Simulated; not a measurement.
**TePd4: from a guess to a relaxed structure**

Where does this trial cell of TePd4 go when cell and atoms are let free?

Method: DFT PBE, scalar-relativistic, plane waves, PAW.

### 1 Starting point

The structure is cubic, space group Im-3m (No. 229). The conventional cell has a = 5.649 Å, b = 5.649 Å, c = 5.649 Å, α = 90.00°, β = 90.00°, γ = 90.00°. Te (site symmetry m-3m) is surrounded by 8 Pd at 2.45 Å. Pd (site symmetry -3m) has 2 Te at 2.45 Å in its first shell of neighbours.

Structure file:

```cif
data_structure
_symmetry_space_group_name_H-M 'Im-3m'
_symmetry_Int_Tables_number 229
_cell_length_a 5.6486
_cell_length_b 5.6486
_cell_length_c 5.6486
_cell_angle_alpha 90.000
_cell_angle_beta 90.000
_cell_angle_gamma 90.000
_cell_volume 180.22
loop_
_atom_site_label
_atom_site_type_symbol
_atom_site_symmetry_multiplicity
_atom_site_Wyckoff_symbol
_atom_site_fract_x
_atom_site_fract_y
_atom_site_fract_z
_atom_site_occupancy
Te1 Te 2 a 0.00000 0.00000 0.00000 1
Pd1 Pd 8 c 0.25000 0.25000 0.25000 1
```

A structure generator made this guess: species swapped into a database cell of Hg4Pt (Im-3m, No. 229), with Pd on the Hg sites and Te on the Pt sites. Lengths come from tabulated atomic sizes and are only a guess.

### 2 Probe: one point on a coarse mesh

Input file input.yaml:

```yaml
crystal:
  lattice:
    - [-2.82427718, 2.82427718, 2.82427718]
    - [2.82427718, -2.82427718, 2.82427718]
    - [2.82427718, 2.82427718, -2.82427718]
  atoms:
    - { symbol: Te, position: [0.0, 0.0, 0.0] }
    - { symbol: Pd, position: [0.5, 0.5, 0.5] }
    - { symbol: Pd, position: [0.5, 0.0, 0.0] }
    - { symbol: Pd, position: [0.0, 0.0, 0.5] }
    - { symbol: Pd, position: [0.0, 0.5, 0.0] }
basis:
  ecutwfc: 420
kpoints:
  mp_grid: { grid: [4, 4, 4] }
hamiltonian:
  xc: pbe
scf:
  occupations: { method: gaussian, width: 0.1 }
  lower_state_search: "off"
output:
  forces: true
  stress: true
  eigenvalues: true
```

Command:

```bash
> dft run input.yaml --threads 1 --pin off --max-ram 2560MiB --backend cpu --events-out ev --progress --plain --runs-dir out
```

The program printed, cut to the lines that bear on the results:

```text
[...]
SCF converged after 7 iterations
Free energy (F): -34870.004442 eV
[...]
E sigma→0 (E₀):  -34869.993440 eV
Entropy (-TS):   -0.022005 eV (-4.401 meV/atom)
Fermi energy:    16.239620 eV
[...]
--- Forces (eV/Å), atoms counted from 1 ---
  atom   1  Te     0.00000000    -0.00000000     0.00000000
  atom   2  Pd     0.00000000    -0.00000000     0.00000000
  atom   3  Pd     0.00000000    -0.00000000     0.00000000
  atom   4  Pd     0.00000000    -0.00000000     0.00000000
  atom   5  Pd     0.00000000    -0.00000000     0.00000000
[...]
--- Stress (GPa, compression-positive) ---
       20.595714      -0.000000      -0.000000
       -0.000000      20.595714      -0.000000
        0.000000      -0.000000      20.595714
  P = ⅓ Tr σ = 20.5957 GPa (205.957 kbar)
--- Band table (eV; the first three rows and the last of 8) ---
[...]
```

Wall time 5 s (1 thread of Intel Xeon at 2.50GHz (Skylake/Cascade Lake), shared host); peak memory 0.38 GiB.

From the probe: pressure 20.6 GPa, largest force 0.00 eV/Å, gap on this mesh none (metal). A guess like this is first relaxed loosely on the coarse mesh.

### 3 Rough relaxation on the coarse mesh

input.yaml, as its differences from that of step 2:

```diff
@@ -24 +24,6 @@
   eigenvalues: true
+relax:
+  adjacent_minimum: "off"
+  f_tol: 0.04
+  max_steps: 70
+  cell: { stress_tol: 0.4 }
```

Command:

```bash
> dft run input.yaml --threads 1 --pin off --max-ram 2560MiB --backend cpu --events-out ev --progress --plain --runs-dir out
```

The program printed:

```text
Warning: RAYON_NUM_THREADS=1 ignored (pool sized by the plan → 1); use --threads N
Engine: dft, x86_64-unknown-linux-gnu
Pseudopotentials: kind: paw
Pseudopotential: Te, paw, valence charge 16, recommended cutoff 420 eV (normal), Te.paw
Pseudopotential: Pd, paw, valence charge 18, recommended cutoff 420 eV (normal), Pd.paw
Functional definition: PBE
  parameter kappa = 0.804
  parameter beta = 0.06672455060314922
  exchange = pbe_x(kappa = kappa, mu = beta*pi^2/3)
  correlation = pbe_c(beta = beta)
Crystal: 5 atoms, lattice volume = 90.112 Å³
Basis set: ecut = 420 eV, 1745 PW (Γ), exchange–correlation on 72×72×72 points (8 copies of the dense FFT grid, shifted against one another)
Bands: 53, of which v1, the nominal top of the filled ones, is band 44 counted from 1 (43 counted from 0)
Symmetry: 48 space group operations
Space group: Im-3m (ITA 229), of the structure as read, at distance tolerance 4.5e-5 Å
k-points: 8 of 64
Non-local potential: Te, projectors of the file, l = 0: 2, l = 1: 2, l = 2: 2, l = 3: 2
Non-local potential: Pd, projectors of the file, l = 0: 2, l = 1: 2, l = 2: 2, l = 3: 1
PAW form: soft (Blöchl's): semilocal exchange-correlation on the pseudo side does not see the compensation charge
PAW one-centre angular grid: Te, 590 points (default); XC on 64 Gauss nodes
PAW one-centre angular grid: Pd, 590 points (default); XC on 64 Gauss nodes
Initial density: superposition of atomic densities (neutral atoms: chi_scale 0, normalization atom), corrected by the library's trained network
Initial wavefunctions: pseudopotential atomic-orbital guess
Functional: x = pbe(κ = 0.804, μ = 0.2195149727645171), c = pbe(β = 0.06672455060314922)
SCF iter   1: F=—  HF=-34870.018938 eV  |F-HF|=—  |Δ(HF+E_count)|=         —  Δρ=7.13e-3  dr2=5.66e-2  ethr=1.77e-3  ⟨swp⟩=7.4  Hψ=1696  notcnv=0  defer=9
preconditioner: auto → LDOS  [insulator: Δε(μ)=0.119 eV  Ē_g=9.000 eV  σ=0.100 eV  W_gap=0.59  n_scr=18 (ndim 8)  ℏωp=26.5 eV  f_vac=0.023  D(μ)=3.20/eV (n_scr^D=18)  ε∞_Penn≈9.7  β→1.0]
SCF iter   2: F=—  HF=-34870.005989 eV  |F-HF|=—  |Δ(HF+E_count)|=   1.29e-2  Δρ=3.59e-3  dr2=4.04e-3  ethr=6.43e-5  ⟨swp⟩=2.1  Hψ=711  notcnv=0  defer=22
SCF iter   3: F=—  HF=-34870.004705 eV  |F-HF|=—  |Δ(HF+E_count)|=   1.28e-3  Δρ=1.02e-3  dr2=1.01e-3  ethr=4.59e-6  ⟨swp⟩=2.0  Hψ=733  notcnv=0  defer=22
SCF iter   4: F=—  HF=-34870.004482 eV  |F-HF|=—  |Δ(HF+E_count)|=   2.24e-4  Δρ=3.50e-4  dr2=1.72e-4  ethr=1.15e-6  ⟨swp⟩=2.0  Hψ=493  notcnv=0  defer=22
SCF iter   5: F=—  HF=-34870.004420 eV  |F-HF|=—  |Δ(HF+E_count)|=   6.18e-5  Δρ=7.42e-5  dr2=8.19e-6  ethr=1.96e-7  ⟨swp⟩=2.1  Hψ=611  notcnv=0  defer=22
SCF iter   6: F=—  HF=-34870.004442 eV  |F-HF|=—  |Δ(HF+E_count)|=   2.24e-5  Δρ=9.88e-6  dr2=1.01e-7  ethr=9.31e-9  ⟨swp⟩=2.1  Hψ=571  notcnv=0  defer=22
SCF iter   7: F=-34870.004442 eV  HF=-34870.004442 eV  |F-HF|=4.12e-9  |Δ(HF+E_count)|=   4.21e-9  Δρ=2.09e-6  dr2=4.73e-9  ethr=1.14e-10  ⟨swp⟩=10.4  Hψ=1853  notcnv=0
SCF 1 converged in 7 iterations: F = -34870.004442 eV  dr2 = 4.73e-9
relax step   1: F+E_penalty+E_count = -34870.00444223 eV  Δ(F+E_penalty+E_count) = +0.000e0 eV  max|allowed force component| = 1.220e-29 eV/Å  Δτ_max = 0.0000 Å  P = +20.596 GPa  Ω = 90.112 Å³  (7 SCF iters, dr2 threshold 1.00e-7 eV, accepted)
Crystal: 5 atoms, lattice volume = 103.944 Å³
Basis set: ecut = 420 eV, 1985 PW (Γ), exchange–correlation on 72×72×72 points (8 copies of the dense FFT grid, shifted against one another)
Initial density: handed on by an earlier stage of this run
Initial wavefunctions: those handed on with the density
iter 1 solved again at ethr=4.62e-4 eV; its pass at ethr=3.10e-3 eV (dr2=4.06e-1 eV) is discarded
SCF iter   1: F=—  HF=-34870.871800 eV  |F-HF|=—  |Δ(HF+E_count)|=         —  Δρ=1.67e-2  dr2=4.08e-1  ethr=4.62e-4  ⟨swp⟩=1.8  Hψ=2135  notcnv=0
preconditioner: auto → LDOS  [metal: Δε(μ)=0.060 eV  Ē_g=7.984 eV  σ=0.100 eV  W_gap=0.33  n_scr=42 (ndim 8)  ℏωp=24.7 eV  f_vac=0.034  D(μ)=6.32/eV (n_scr^D=54)  β→1.0]
SCF iter   2: F=—  HF=-34870.787344 eV  |F-HF|=—  |Δ(HF+E_count)|=   8.45e-2  Δρ=8.05e-3  dr2=4.45e-2  ethr=4.62e-4  ⟨swp⟩=2.0  Hψ=652  notcnv=0
SCF iter   3: F=—  HF=-34870.788665 eV  |F-HF|=—  |Δ(HF+E_count)|=   1.32e-3  Δρ=5.50e-3  dr2=3.49e-2  ethr=5.06e-5  ⟨swp⟩=2.0  Hψ=862  notcnv=0  defer=21
SCF iter   4: F=—  HF=-34870.781147 eV  |F-HF|=—  |Δ(HF+E_count)|=   7.52e-3  Δρ=9.06e-4  dr2=1.38e-3  ethr=3.97e-5  ⟨swp⟩=2.0  Hψ=551  notcnv=0  defer=21
SCF iter   5: F=—  HF=-34870.780822 eV  |F-HF|=—  |Δ(HF+E_count)|=   3.25e-4  Δρ=2.44e-4  dr2=5.55e-5  ethr=1.57e-6  ⟨swp⟩=2.0  Hψ=577  notcnv=0  defer=21
SCF iter   6: F=—  HF=-34870.780799 eV  |F-HF|=—  |Δ(HF+E_count)|=   2.23e-5  Δρ=7.22e-5  dr2=9.38e-6  ethr=6.31e-8  ⟨swp⟩=2.0  Hψ=570  notcnv=0  defer=21
SCF iter   7: F=-34870.780799 eV  HF=-34870.780799 eV  |F-HF|=1.64e-8  |Δ(HF+E_count)|=   1.28e-8  Δρ=1.62e-5  dr2=1.19e-7  ethr=5.68e-10  ⟨swp⟩=8.2  Hψ=2050  notcnv=0
SCF 2 converged in 7 iterations: F = -34870.780799 eV  dr2 = 1.19e-7
relax step   2: F+E_penalty+E_count = -34870.78079946 eV  Δ(F+E_penalty+E_count) = -7.764e-1 eV  max|allowed force component| = 1.178e-29 eV/Å  Δτ_max = 0.0000 Å  P = +0.234 GPa  Ω = 103.944 Å³  energy of the carried Pulay correction = -5.472e-3 eV  (7 SCF iters, dr2 threshold 5.00e-7 eV, accepted)
Initial wavefunctions: pseudopotential atomic-orbital guess (no wavefunctions were taken with the density)
iter 1 solved again at ethr=1.83e-7 eV; its pass at ethr=3.10e-3 eV (dr2=1.61e-4 eV) is discarded
SCF iter   1: F=—  HF=-34870.783396 eV  |F-HF|=—  |Δ(HF+E_count)|=         —  Δρ=4.89e-4  dr2=1.06e-5  ethr=1.83e-7  ⟨swp⟩=3.0  Hψ=2673  notcnv=0
preconditioner: auto → LDOS  [metal: Δε(μ)=0.033 eV  Ē_g=7.875 eV  σ=0.100 eV  W_gap=0.19  n_scr=42 (ndim 8)  ℏωp=24.7 eV  f_vac=0.043  D(μ)=6.85/eV (n_scr^D=78)  β→1.0]
SCF iter   2: F=—  HF=-34870.785094 eV  |F-HF|=—  |Δ(HF+E_count)|=   1.70e-3  Δρ=5.32e-5  dr2=1.40e-6  ethr=1.21e-8  ⟨swp⟩=2.0  Hψ=723  notcnv=0
SCF iter   3: F=—  HF=-34870.785096 eV  |F-HF|=—  |Δ(HF+E_count)|=   2.12e-6  Δρ=1.11e-5  dr2=4.28e-8  ethr=1.59e-9  ⟨swp⟩=2.0  Hψ=723  notcnv=0
SCF iter   4: F=—  HF=-34870.785097 eV  |F-HF|=—  |Δ(HF+E_count)|=   3.65e-7  Δρ=1.97e-6  dr2=4.83e-9  ethr=3.64e-12  ⟨swp⟩=7.9  Hψ=1981  notcnv=0
SCF iter   5: F=-34870.785097 eV  HF=-34870.785097 eV  |F-HF|=7.13e-10  |Δ(HF+E_count)|=   3.89e-9  Δρ=1.64e-6  dr2=1.40e-9  ethr=3.64e-12  ⟨swp⟩=4.2  Hψ=1330  notcnv=0
SCF 3 converged in 5 iterations: F = -34870.785097 eV  dr2 = 1.40e-9
relax step   3: F+E_penalty+E_count = -34870.78509669 eV  Δ(F+E_penalty+E_count) = -4.297e-3 eV  max|allowed force component| = 1.414e-29 eV/Å  Δτ_max = 0.0000 Å  P = +0.264 GPa  Ω = 103.944 Å³  stress off target by 2.64e-1 GPa  SCF on the basis re-selected at this cell (its energy is not comparable with the rows above)  (5 SCF iters)
basis re-selected at this cell: Δ(F+E_penalty+E_count) = -4.297e-3 eV, ΔP = +0.030 GPa vs the last step (what re-selecting the basis moved, of the pressure what is left beyond the Pulay correction that the steps carried, after the strain that the cell walked since its last selection, with what the two solves' SCF thresholds leave and, on support functions, any second-order correction that the steps lacked; it is no measure of the basis error at this ecutwfc). This SCF's stress stands 2.64e-1 GPa from its target on what of the cell is left free (relax.cell.stress_tol is 4.00e-1 GPa) and its largest allowed force component is 1.41e-29 eV/Å (relax.f_tol is 4.00e-2 eV/Å): within both
SCF converged after 5 iterations
Free energy (F): -34870.785097 eV
Harris-Foulkes:  -34870.785097 eV  (|F-HF|=7.13e-10)
Internal energy: -34870.750867 eV  (E = F + TS)
E sigma→0 (E₀):  -34870.767982 eV
Entropy (-TS):   -0.034230 eV (-6.846 meV/atom)
Fermi energy:    13.292266 eV
--- Per-component energies (eV) ---
  E_band       = -1191.506087
  E_kinetic    = 2241.894541
  E_local      = -10691.411628  (includes V_loc(G=0)·N_el)
  E_nonlocal   = 564.709443
  E_hartree    = 4674.604468
  E_xc         = -796.710546
  E_vxc        = -947.545217  (∫ρ·V_xc dr)
  E_paw        = -19670.481956  (= ΣΔE_a)
  E_vpaw       = -1708.359774  (= ΣTr[D̂ρ^β])
  E_aug_tail   = 0.000774  (compensation charges beyond the density's cutoff)
  E_ewald      = -11193.355963
  E_smearing   = -0.034230  (= −TS)
  E_closure    = -0.000000  (closes the sum)
  Σ components = -34870.785097   (vs F -34870.785097, Δ=0.00e0)
--- Forces (eV/Å), atoms counted from 1 ---
  atom   1  Te     0.00000000    -0.00000000    -0.00000000
  atom   2  Pd     0.00000000    -0.00000000     0.00000000
  atom   3  Pd     0.00000000     0.00000000     0.00000000
  atom   4  Pd     0.00000000     0.00000000    -0.00000000
  atom   5  Pd     0.00000000    -0.00000000     0.00000000
  max |Σ_I F_I| component: 7.07e-29 eV/Å
--- Stress (GPa, compression-positive) ---
        0.264412      -0.000000       0.000000
        0.000000       0.264412      -0.000000
        0.000000       0.000000       0.264412
  P = ⅓ Tr σ = 0.2644 GPa (2.644 kbar)
--- Band table (eV; the first three rows and the last of 8) ---
  k-point 0: bands = ["-70.3541", "-70.3407", "-70.3407", "-70.3407", "-36.4810", "-36.4810", "-36.4810", "-36.3955", "-35.9812", "-35.9812", "-35.9812", "-35.9190", "-35.9190", "-35.9190", "-35.8774", "-35.8774", "-24.4548", "-24.4548", "-24.4548", "-24.4189", "-24.4189", "-0.0503", "9.4221", "9.4221", "9.5352", "9.9514", "9.9514", "9.9514", "10.0868", "10.0868", "10.0868", "10.3078", "10.3078", "11.2690", "11.2690", "11.2690", "11.9226", "11.9226", "11.9226", "12.5330", "12.5330", "12.5330", "13.1814", "13.1814", "13.1814", "15.3419", "17.5303", "17.5303", "17.5303", "19.1710", "19.1710", "19.1710", "22.3546"]
  k-point 1: bands = ["-70.3522", "-70.3427", "-70.3408", "-70.3407", "-36.4818", "-36.4798", "-36.4688", "-36.4084", "-35.9752", "-35.9749", "-35.9659", "-35.9270", "-35.9266", "-35.9132", "-35.8925", "-35.8839", "-24.4547", "-24.4514", "-24.4480", "-24.4185", "-24.4185", "0.2214", "7.8835", "8.4179", "8.9520", "9.6768", "9.9532", "10.3700", "10.3918", "10.4995", "10.5557", "10.5863", "10.8371", "11.2289", "11.6793", "11.7539", "11.9278", "11.9377", "12.2482", "12.3148", "12.3921", "12.4500", "12.6813", "12.8098", "13.4809", "15.3690", "16.5937", "16.9041", "18.0418", "19.6719", "20.4380", "21.5690", "21.7621"]
  k-point 2: bands = ["-70.3474", "-70.3474", "-70.3408", "-70.3408", "-36.4825", "-36.4786", "-36.4402", "-36.4376", "-35.9662", "-35.9656", "-35.9381", "-35.9373", "-35.9296", "-35.9287", "-35.8991", "-35.8987", "-24.4545", "-24.4479", "-24.4412", "-24.4182", "-24.4182", "0.5417", "6.7703", "7.7610", "8.6898", "9.9643", "10.2903", "10.6149", "10.6888", "10.9371", "10.9411", "11.1389", "11.1469", "11.1992", "11.3877", "11.6062", "11.6852", "11.7669", "11.8185", "11.9927", "12.2712", "12.3110", "12.3648", "12.7635", "14.1806", "14.2263", "16.2311", "18.7365", "19.3105", "19.4932", "20.3875", "21.8150", "22.2789"]
  k-point 7: bands = ["-70.3474", "-70.3474", "-70.3474", "-70.3341", "-36.5237", "-36.4430", "-36.4430", "-36.4430", "-35.9909", "-35.9909", "-35.9395", "-35.9395", "-35.9395", "-35.8850", "-35.8850", "-35.8850", "-24.4409", "-24.4409", "-24.4409", "-24.4175", "-24.4175", "1.1912", "6.5554", "6.5554", "6.5554", "10.0137", "10.0137", "10.0137", "10.5886", "10.5886", "10.5886", "11.2083", "11.2083", "11.2083", "11.7379", "11.8560", "11.8560", "11.8560", "12.6522", "12.6522", "13.2772", "13.2772", "13.6374", "13.6374", "14.5697", "14.5697", "14.5697", "19.3964", "19.3964", "19.3964", "20.2921", "21.3042", "21.3042"]
--- Relaxed structure (2 steps of the walk, 2 accepted, 1 SCFs on fresh bases) ---
  F+E_penalty+E_count = -34870.78509669 eV   max|allowed force component| = 1.414e-29 eV/Å   (the final SCF, on the basis selected at the relaxed cell)
  cell:  # Å, volume = 103.9436 Å³
    - [-2.9619606925250004, 2.9619606925250004, 2.9619606925250004]
    - [2.9619606925250004, -2.9619606925250004, 2.9619606925250004]
    - [2.9619606925250004, 2.9619606925250004, -2.9619606925250004]
  atoms:
    - { symbol: Te, position: [-2.4861651818862187e-35, -1.7119023109559392e-35, 5.753696563793821e-36] }
    - { symbol: Pd, position: [0.5, 0.5, 0.5] }
    - { symbol: Pd, position: [0.5, 0.0, 0.0] }
    - { symbol: Pd, position: [0.0, 0.0, 0.5] }
    - { symbol: Pd, position: [0.0, 0.5, 0.0] }
```

It took 19 s on 1 thread of Intel Xeon at 2.50GHz (Skylake/Cascade Lake), shared host; peak memory 0.4 GiB.

Step by step:

```
step  energy from step 1 (eV/cell)  largest force component (eV/Å)  pressure (GPa)  volume (Å³)
   1                        0.0000                          0.0000           20.60        90.11
   2                       -0.7764                          0.0000            0.23       103.94
   3                       -0.7807                          0.0000            0.26       103.94
```

Step 1 is the start. Step 3 repeats the geometry before it on a plane-wave basis chosen anew for that cell, so its energy need not be comparable with the rows above.

Lengths and angles in the start's conventional setting:

|  | before | after | change |
| --- | --- | --- | --- |
| a (Å) | 5.649 | 5.924 | +4.9 % |
| b (Å) | 5.649 | 5.924 | +4.9 % |
| c (Å) | 5.649 | 5.924 | +4.9 % |
| volume (Å³/atom) | 18.02 | 20.79 | +15.3 % |
| shortest distance (Å) | 2.446 | 2.565 | +4.9 % |
| space group (0.01 Å) | Im-3m | Im-3m | same |

Forces and stress were held to the start's 48 operations: a distortion of lower symmetry was not tested.

### 4 Spin check on a coarse mesh

Input file input.yaml:

```yaml
crystal:
  lattice:
    - [-2.9619606925, 2.9619606925, 2.9619606925]
    - [2.9619606925, -2.9619606925, 2.9619606925]
    - [2.9619606925, 2.9619606925, -2.9619606925]
  atoms:
    - { symbol: Te, position: [0.0, 0.0, 0.0] }
    - { symbol: Pd, position: [0.5, 0.5, 0.5], spin: 1.0 }
    - { symbol: Pd, position: [0.5, 0.0, 0.0], spin: 1.0 }
    - { symbol: Pd, position: [0.0, 0.0, 0.5], spin: 1.0 }
    - { symbol: Pd, position: [0.0, 0.5, 0.0], spin: 1.0 }
basis:
  ecutwfc: 420
kpoints:
  mp_grid: { grid: [4, 4, 4] }
hamiltonian:
  xc: pbe
scf:
  occupations: { method: gaussian, width: 0.1 }
  lower_state_search: "off"
output:
  forces: true
  stress: true
  eigenvalues: true
  populations: true
magnetization:
  spin_polarized: true
```

Command:

```bash
> dft run input.yaml --threads 1 --pin off --max-ram 2560MiB --backend cpu --events-out ev --progress --plain --runs-dir out
```

The program printed, cut to the lines that bear on the results:

```text
[...]
SCF converged after 15 iterations
Magnetization: -0.0000 μB (44.0000 up, 44.0000 down)
Absolute magnetization: 0.0000 μB (∫|ρ↑−ρ↓|, with the PAW one-centre terms)
Spin contamination: 0.0000 ħ² per cell (⟨S²⟩ above its minimum at these occupations)
Per-site moments (μB) at R_I (Å): [(-2.3351650485278065e-6, 1.0581174469453287), (-3.3336827109722766e-6, 1.0581174469453287), (-3.3336827110903657e-6, 1.0581174469453287), (-3.333682710932934e-6, 1.0581174469453287), (-3.3336827110168594e-6, 1.0581174469453287)]
Free energy (F): -34870.785097 eV
[...]
E sigma→0 (E₀):  -34870.767982 eV
Entropy (-TS):   -0.034230 eV (-6.846 meV/atom)
Fermi energy:    13.292273 eV
[...]
--- Forces (eV/Å), atoms counted from 1 ---
  atom   1  Te    -0.00000000     0.00000000     0.00000000
  atom   2  Pd     0.00000000     0.00000000     0.00000000
  atom   3  Pd     0.00000000    -0.00000000    -0.00000000
  atom   4  Pd     0.00000000     0.00000000    -0.00000000
  atom   5  Pd     0.00000000    -0.00000000     0.00000000
[...]
--- Stress (GPa, compression-positive) ---
        0.264441       0.000000      -0.000000
        0.000000       0.264441      -0.000000
        0.000000      -0.000000       0.264441
  P = ⅓ Tr σ = 0.2644 GPa (2.644 kbar)
--- Band table (eV; the first three rows and the last of 16) ---
[...]
--- Löwdin populations: 5 sites ---
  site symbol       q [e]    m [muB]
     0     Te     16.8375    -0.0000
     1     Pd     17.4899    -0.0000
     2     Pd     17.4899    -0.0000
     3     Pd     17.4899    -0.0000
     4     Pd     17.4899    -0.0000
  spilling = 0.013670 (of n_electrons = 88.000000)
```

Run time: 18 s. Hardware: 1 thread of Intel Xeon at 2.50GHz (Skylake/Cascade Lake), shared host; peak memory 0.43 GiB.

By site:

| atom | Löwdin electrons |
| --- | --- |
| Te1 | 16.84 |
| Pd2 | 17.49 |
| Pd3 | 17.49 |
| Pd4 | 17.49 |
| Pd5 | 17.49 |

The Löwdin counts miss 1.20 of the 88 electrons, which the atomic orbitals do not span, so they are no charges.

The same cell is solved with trial moments on Pd. The largest site moment that stays is 0.00 μB and the cell's total 0.00 μB. The workflow keeps spin only above 0.25 μB on a site, so the next run goes without spin.

(Continued in part 2 of 2.)
